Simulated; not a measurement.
# HfO2 (point on the way): the cost of one run

Computed with an electronic-structure code (DFT LDA, scalar-relativistic, plane waves, PAW, unless a step's input says otherwise).

### Step 1. The starting structure

The structure is orthorhombic, space group Pca2_1 (No. 29). Conventional cell: a = 5.181 Å, b = 4.976 Å, c = 4.996 Å, α = 90.00°, β = 90.00°, γ = 90.00°. Around Hf (site symmetry 1) lie 7 O at 2.02 to 2.21 Å. O (site symmetry 1) is surrounded by 3 Hf at 2.02 to 2.12 Å. O (site symmetry 1) is surrounded by 4 Hf at 2.10 to 2.21 Å.

As a file:

```
Hf O
1.0
     5.18110    0.00000    0.00000
     0.00000    4.97560    0.00000
     0.00000    0.00000    4.99611
Hf O
4 8
Direct
  0.96705 0.73192 0.75350
  0.03295 0.26808 0.25350
  0.46705 0.26808 0.75350
  0.53295 0.73192 0.25350
  0.63102 0.92687 0.88920
  0.36898 0.07313 0.38920
  0.13102 0.07313 0.88920
  0.86898 0.92687 0.38920
  0.76440 0.45850 0.00130
  0.23560 0.54150 0.50130
  0.26440 0.54150 0.00130
  0.73560 0.45850 0.50130
```

The structure rests on an entry of the Materials Project (structure only); cell or positions may have been set otherwise for this series.

### Step 2. Single point: HfO2 (point on the way), no spin

input.yaml

```yaml
crystal:
  lattice:
    - [5.1811032543, 0.0, 0.0]
    - [0.0, 4.9756005029, 0.0]
    - [0.0, 0.0, 4.996112084]
  atoms:
    - { symbol: Hf, position: [0.9670465447, 0.7319176847, 0.7535033115] }
    - { symbol: Hf, position: [0.0329534062, 0.2680822142, 0.2535033199] }
    - { symbol: Hf, position: [0.4670466658, 0.2680822142, 0.7535033115] }
    - { symbol: Hf, position: [0.5329532851, 0.7319176847, 0.2535033199] }
    - { symbol: O, position: [0.6310223594, 0.9268742531, 0.8891960239] }
    - { symbol: O, position: [0.3689775915, 0.0731258468, 0.3891960323] }
    - { symbol: O, position: [0.1310224805, 0.0731258468, 0.8891960239] }
    - { symbol: O, position: [0.8689774704, 0.9268742531, 0.3891960323] }
    - { symbol: O, position: [0.7643995508, 0.458500838, 0.0013006113] }
    - { symbol: O, position: [0.2356005932, 0.541499061, 0.5013006029] }
    - { symbol: O, position: [0.2643994788, 0.541499061, 0.0013006113] }
    - { symbol: O, position: [0.7356004721, 0.458500838, 0.5013006029] }
scf:
  occupations: { method: fixed }
output:
  eigenvalues: true
  polarization: { axes: [b3] }
  write_density: true
  write_potential: true
  elf: true
  volumetric_format: npy
hamiltonian:
  xc: lda
basis:
  ecutwfc: 520
kpoints:
  mp_grid: { grid: [4, 4, 4] }
```

Command:

```console
$ dft run input.yaml --threads 4 --pin off --max-ram 8192MiB --backend cpu --events-out ev --progress --plain --runs-dir out
```

What time and memory should one allow on 4 threads of Intel Xeon Platinum 8375C at 2.90GHz (Ice Lake), shared host?

About 18 s, with a peak of 1 GiB.
